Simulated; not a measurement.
# GdRe (CsCl type): response to moved atoms and strain

How does GdRe (CsCl type) push back when it is distorted? Each run changes the relaxed cell in one way. This structure was made by substitution into a known type, so it needn't be the compound's stable form.

Program: an electronic-structure code. Level of theory: DFT PBE, scalar-relativistic, plane waves, PAW. These are calculated values, not measurements.

1 further run of the same task is left out (it didn't finish). Runs told in other sessions of the task aren't counted.

### Step 1. Starting point

Symmetry: Pm-3m, No. 221, cubic system. Conventional cell: a = 3.460 Å, b = 3.460 Å, c = 3.460 Å, α = 90.00°, β = 90.00°, γ = 90.00°. Gd (site symmetry m-3m) has 8 Re at 3.00 Å in its first shell of neighbours. Around Re (site symmetry m-3m) lie 8 Gd at 3.00 Å.

As a file:

```xyz
2
Lattice="3.4599 0.0000 0.0000 0.0000 3.4599 0.0000 0.0000 0.0000 3.4599" Properties=species:S:1:pos:R:3 pbc="T T T"
Gd    0.0000    0.0000    0.0000
Re    1.7300    1.7300    1.7300
```

An earlier run at PBE left this cell at 20.709 Å³/atom and 0.00 GPa (10×10×10 mesh).

The changes: atom 2 (Re) moved 0.2 Å along y; atom 1 (Gd) moved 0.08 Å along y; strain e2 = +0.01, atoms carried along; all atoms moved at random (σ = 0.1 Å), cell strained at random (1 %); all atoms moved at random (σ = 0.06 Å), cell strained at random (1 %).

### Step 2. Atom 2 (Re) moved 0.2 Å along y

The input, input.yaml:

```yaml
crystal:
  lattice:
    - [3.45990474, 0.0, 0.0]
    - [0.0, 3.45990474, 0.0]
    - [0.0, 0.0, 3.45990474]
  atoms:
    - { symbol: Gd, position: [0.0, 0.0, 0.0], spin: 7.61 }
    - { symbol: Re, position: [0.5, 0.5578050597, 0.5] }
basis:
  ecutwfc: 420
  ecutrho_ratio: 4
kpoints:
  mp_grid: { grid: [10, 10, 10] }
hamiltonian:
  xc: pbe
scf:
  occupations: { method: gaussian, width: 0.05 }
  lower_state_search: "off"
output:
  forces: true
  stress: true
  eigenvalues: true
  populations: true
  write_density: true
  write_potential: true
  elf: true
  volumetric_format: npy
magnetization:
  spin_polarized: true
checkpoint:
  read: start.run
  write: ck
  compress: false
  write_wavefunctions: false
  write_every: 100000
```

start.run holds the converged state of the cell before the atoms were moved.

Command:

```bash
> dft run input.yaml --threads 2 --pin off --max-ram 2662MiB --backend cpu --events-out ev --progress --plain --runs-dir out
```

The log of the run, cut to the lines that bear on the results:

```text
Warning: checkpoint.read: the run can stay near the saved state's solution: 1 site(s) moved relative to the saved geometry (max |Δs| = 5.781e-2 fractional); the SCF starts from the saved state under `checkpoint.density_extrapolation: transplant`, in force with no word given. A run without [...]
Warning: RAYON_NUM_THREADS=2 ignored (pool sized by the plan → 2); use --threads N
Gd: projections on atomic orbitals take those of the free atom [Kr 4d10] 4f7 5s2 5p6 5d1 6s2, of charge +0.00 (hamiltonian.pseudopotentials.projection_atoms); the dataset's partial waves leave at most 2.5e-4 of an orbital's norm unspanned inside its sphere
[...]
Pseudopotentials: kind: paw
Pseudopotential: Gd, paw, valence charge 18, recommended cutoff 420 eV (normal), Gd.paw
Pseudopotential: Re, paw, valence charge 15, recommended cutoff 420 eV (normal), Re.paw
Functional definition: PBE
[...]
Crystal: 2 atoms, lattice volume = 41.418 Å³
Basis set: ecut = 420 eV, 799 PW (Γ), exchange–correlation on 48×48×48 points (8 copies of the dense FFT grid, shifted against one another)
Bands: 25, of which v1, the nominal top of the filled ones, is band 17 counted from 1 (16 counted from 0)
Symmetry: 8 space group operations
Space group: P4mm (ITA 99), of the structure as read, at distance tolerance 3.5e-5 Å
Magnetic group: BNS 99.163 (UNI 823), of the structure as read, at distance tolerance 3.5e-5 Å
k-points: 126 of 1000 (time reversal used)
[...]
Starting moments: Σ|m| = 7.61 μB on 1 of 2 sites; this step starts from the density that it was given
[...]
SCF iter   1: F=—  HF=-20199.010620 eV  |F-HF|=—  |Δ(HF+E_count)|=         —  Δρ=1.48e-2 (↑8.38e-3 ↓1.48e-2)  dr2=1.04e-1  dr2_m=1.07e-2  M=6.339 μB ∫|m|=7.669 μB  β_m=0.30  ethr=3.13e-4  ⟨swp⟩=1.0  Hψ=32012  notcnv=0
[...]
spin=Collinear: Kerker preconditioning applied to the charge; magnetization (m = ρ↑ − ρ↓) channel mixes plain (no charge-response kernel on spin).
[...]
SCF iter   8: F=-20199.005890 eV  HF=-20199.005890 eV  |F-HF|=8.26e-9  |Δ(HF+E_count)|=   9.14e-8  Δρ=6.19e-6 (↑6.19e-6 ↓5.71e-6)  dr2=1.43e-8  dr2_m=8.43e-9  M=6.349 μB ∫|m|=7.667 μB  ethr=3.03e-10  ⟨swp⟩=10.1  Hψ=44316  notcnv=0
[...]
SCF converged after 8 iterations
Magnetization: 6.3487 μB (19.6743 up, 13.3257 down)
Absolute magnetization: 7.6669 μB (∫|ρ↑−ρ↓|, with the PAW one-centre terms)
Spin contamination: 0.5824 ħ² per cell (⟨S²⟩ above its minimum at these occupations)
Per-site moments (μB) at R_I (Å): [(6.900781944935554, 1.190276927725202), (-0.5956271267039064, 1.190276927725202)]
Free energy (F): -20199.005890 eV
[...]
E sigma→0 (E₀):  -20199.003781 eV
Entropy (-TS):   -0.004218 eV (-2.109 meV/atom)
Fermi energy:    17.710717 eV
[...]
--- Forces (eV/Å), atoms counted from 1 ---
  atom   1  Gd     0.00000000     1.07901734     0.00000000
  atom   2  Re     0.00000000    -1.07916041     0.00000000
[...]
--- Stress (GPa, compression-positive) ---
        1.601564      -0.000000       0.000000
       -0.000000      -0.388053       0.000000
        0.000000       0.000000       1.601564
  P = ⅓ Tr σ = 0.9384 GPa (9.384 kbar)
--- Band table (eV; the first three rows and the last of 252) ---
[... band rows left out ...]
[...]
--- Löwdin populations: 2 sites ---
  site symbol       q [e]    m [muB]
     0     Gd     18.1592     7.0713
     1     Re     14.7559    -0.7187
  spilling = 0.002571 (of n_electrons = 33.000000)
```

Run time: 14 s. Hardware: 2 threads of Arm Neoverse V2, shared host; peak memory 0.5 GiB.

Read off: volume 20.709 Å³/atom, pressure 0.94 GPa, no gap, spin moments in the atoms' spheres Gd 6.90; Re -0.60 μB.

Forces on the atoms, as numbers:

```tsv
atom	x (eV/Å)	y (eV/Å)	z (eV/Å)
Gd1	0.000	1.079	0.000
Re2	0.000	-1.079	0.000
```

Density in a lattice plane of the grid's cell (edges 3.46 and 3.46 Å, at 0.000 of the third edge), which holds Gd.

Ten even steps from ' ' (0.12 e/Å³) to '@' (13.68 e/Å³):
```
@@%%##++--..                          ..--++##%%
##**++==::..                          ..::==++**
====--::..                              ..::--==
::::....                                  ....::
..                                              
                                                
                                                
                                                
                                                
                                                
                                                
                                                
                                                
                                                
..                                              
::::....                                  ....::
====--::..                              ..::--==
##**++==::..                          ..::==++**
@@%%##++--..                          ..--++##%%
@@@@%%**--::..                      ..::--**%%@@
```
Columns run along the first of these edges and rows up along the second, over one cell in 24 and 20 even steps from the bottom left corner. Atoms in the plane (fractional): Gd at (0.00, 0.00).

ELF in the same plane.

Ten even steps from ' ' (0.07) to '@' (0.83):
```
--==##@@@@@@##==..              ..==##@@@@@@##==
##%%@@@@@@%%**--..      ..      ..--**%%@@@@@@%%
@@@@@@@@@@##++::    ....::....    ::++##@@@@@@@@
@@@@@@%%##++--..  ....::--::....  ..--++##%%@@@@
####**++==::......::::------::::......::==++**##
====--::::......::----======----::......::::--==
......    ....::----==========----::....    ....
        ....::--==================--::....      
      ....::--======================--::....    
    ....::----======================----::....  
      ....::--======================--::....    
        ....::--==================--::....      
......    ....::----==========----::....    ....
====--::::......::----======----::......::::--==
####**++==::......::::------::::......::==++**##
@@@@@@%%##++--..  ....::--::....  ..--++##%%@@@@
@@@@@@@@@@##++::    ....::....    ::++##@@@@@@@@
##%%@@@@@@%%**--..      ..      ..--**%%@@@@@@%%
--==##@@@@@@##==..              ..==##@@@@@@##==
  ::**%%@@@@##++..              ..++##@@@@%%**::
```
Columns run along the first of these edges and rows up along the second, over one cell in 24 and 20 even steps from the bottom left corner. Atoms in the plane (fractional): Gd at (0.00, 0.00).

Both are smooth fields of the valence electrons: close to the nuclei they are not physical.

Spin density (up less down) in a lattice plane of the grid's cell (edges 3.46 and 3.46 Å, at 0.000 of the third edge), which holds Gd.

Ten even steps from '0' (0.00 e/Å³) to '9' (15.23 e/Å³):
```
875310000000000000001357
543200000000000000000234
221000000000000000000012
000000000000000000000000
000000000000000000000000
000000000000000000000000
000000000000000000000000
000000000000000000000000
000000000000000000000000
000000000000000000000000
000000000000000000000000
000000000000000000000000
000000000000000000000000
000000000000000000000000
000000000000000000000000
000000000000000000000000
221000000000000000000012
543200000000000000000234
875310000000000000001357
986310000000000000001368
```
Columns run along the first of these edges and rows up along the second, over one cell in 24 and 20 even steps from the bottom left corner. Atoms in the plane (fractional): Gd at (0.00, 0.00).

The highest ELF values outside the cores: 0.49 between the atoms, 1.8 Å from Re.

ELF in the plane through atom 1 (Gd) and two of its nearest Re neighbours, 7.2 Å on a side, that atom in the middle and its first bond to the right.

Ten even steps from '0' (0.07) to '9' (0.83):
```
1014787411331146533310268
1149999951233678853311599
1179706972236864884311699
1159989961235787753320389
2015898611333466312331025
4211121000223333234543211
3332211000011112344322333
2333333101578741133125653
5786323115998995122478885
8878633127970797223685487
7788633115998995123578875
4675223201588851133346531
3332234421111100122233323
1223454333221100001211235
4212432234323310168985113
9831233578632311699899512
9951235877863312796079612
9951234788853311699999412
8521332466422320157874113
```
Atoms in the plane (Å from the middle): Re (2.9, 0.0), Re (0.8, 2.8), Gd (2.1, -2.8), Gd (0.0, 0.0), Gd (-2.1, 2.8).

### Step 3. Atom 1 (Gd) moved 0.08 Å along y

Changes to input.yaml since step 2:

```diff
@@ -6,4 +6,4 @@
   atoms:
-    - { symbol: Gd, position: [0.0, 0.0, 0.0], spin: 7.61 }
-    - { symbol: Re, position: [0.5, 0.5578050597, 0.5] }
+    - { symbol: Gd, position: [0.0, 0.0231220239, 0.0], spin: 7.61 }
+    - { symbol: Re, position: [0.5, 0.5, 0.5] }
 basis:
@@ -23,6 +23,2 @@
   populations: true
-  write_density: true
-  write_potential: true
-  elf: true
-  volumetric_format: npy
 magnetization:
```

start.run holds the converged state of the cell before the atoms were moved.

Command:

```bash
> dft run input.yaml --threads 2 --pin off --max-ram 2662MiB --backend cpu --events-out ev --progress --plain --runs-dir out
```

The log of the run, cut to the lines that bear on the results:

```text
Warning: checkpoint.read: the run can stay near the saved state's solution: 1 site(s) moved relative to the saved geometry (max |Δs| = 2.312e-2 fractional); the SCF starts from the saved state under `checkpoint.density_extrapolation: transplant`, in force with no word given. A run without [...]
Warning: RAYON_NUM_THREADS=2 ignored (pool sized by the plan → 2); use --threads N
Gd: projections on atomic orbitals take those of the free atom [Kr 4d10] 4f7 5s2 5p6 5d1 6s2, of charge +0.00 (hamiltonian.pseudopotentials.projection_atoms); the dataset's partial waves leave at most 2.5e-4 of an orbital's norm unspanned inside its sphere
[...]
[... 4 set-up lines as earlier in the session ...]
[...]
Crystal: 2 atoms, lattice volume = 41.418 Å³
[...]
SCF converged after 10 iterations
Magnetization: 6.3553 μB (19.6776 up, 13.3224 down)
Absolute magnetization: 7.6546 μB (∫|ρ↑−ρ↓|, with the PAW one-centre terms)
Spin contamination: 0.5879 ħ² per cell (⟨S²⟩ above its minimum at these occupations)
Per-site moments (μB) at R_I (Å): [(6.913663242319841, 1.2172464189971417), (-0.5959467854132736, 1.2172464189971417)]
Free energy (F): -20199.097642 eV
[...]
E sigma→0 (E₀):  -20199.095458 eV
Entropy (-TS):   -0.004368 eV (-2.184 meV/atom)
Fermi energy:    17.718480 eV
[...]
--- Forces (eV/Å), atoms counted from 1 ---
  atom   1  Gd    -0.00000000    -0.44535406     0.00000000
  atom   2  Re    -0.00000000     0.44547816     0.00000000
[...]
--- Stress (GPa, compression-positive) ---
        0.199742      -0.000000       0.000000
       -0.000000      -0.054364       0.000000
        0.000000       0.000000       0.199742
  P = ⅓ Tr σ = 0.1150 GPa (1.150 kbar)
--- Band table (eV; the first three rows and the last of 252) ---
[... band rows left out ...]
[...]
--- Löwdin populations: 2 sites ---
  site symbol       q [e]    m [muB]
     0     Gd     18.1513     7.0656
     1     Re     14.7617    -0.7064
  spilling = 0.002638 (of n_electrons = 33.000000)
```

Run time: 17 s. Hardware: 2 threads of Arm Neoverse V2, shared host; peak memory 0.5 GiB.

In short: volume 20.709 Å³/atom, pressure 0.12 GPa, metallic, spin moments in the atoms' spheres Gd 6.91; Re -0.60 μB.

Forces on the atoms, as numbers:

```tsv
atom	x (eV/Å)	y (eV/Å)	z (eV/Å)
Gd1	0.000	-0.445	0.000
Re2	0.000	0.445	0.000
```

[end of part 1 of 2]
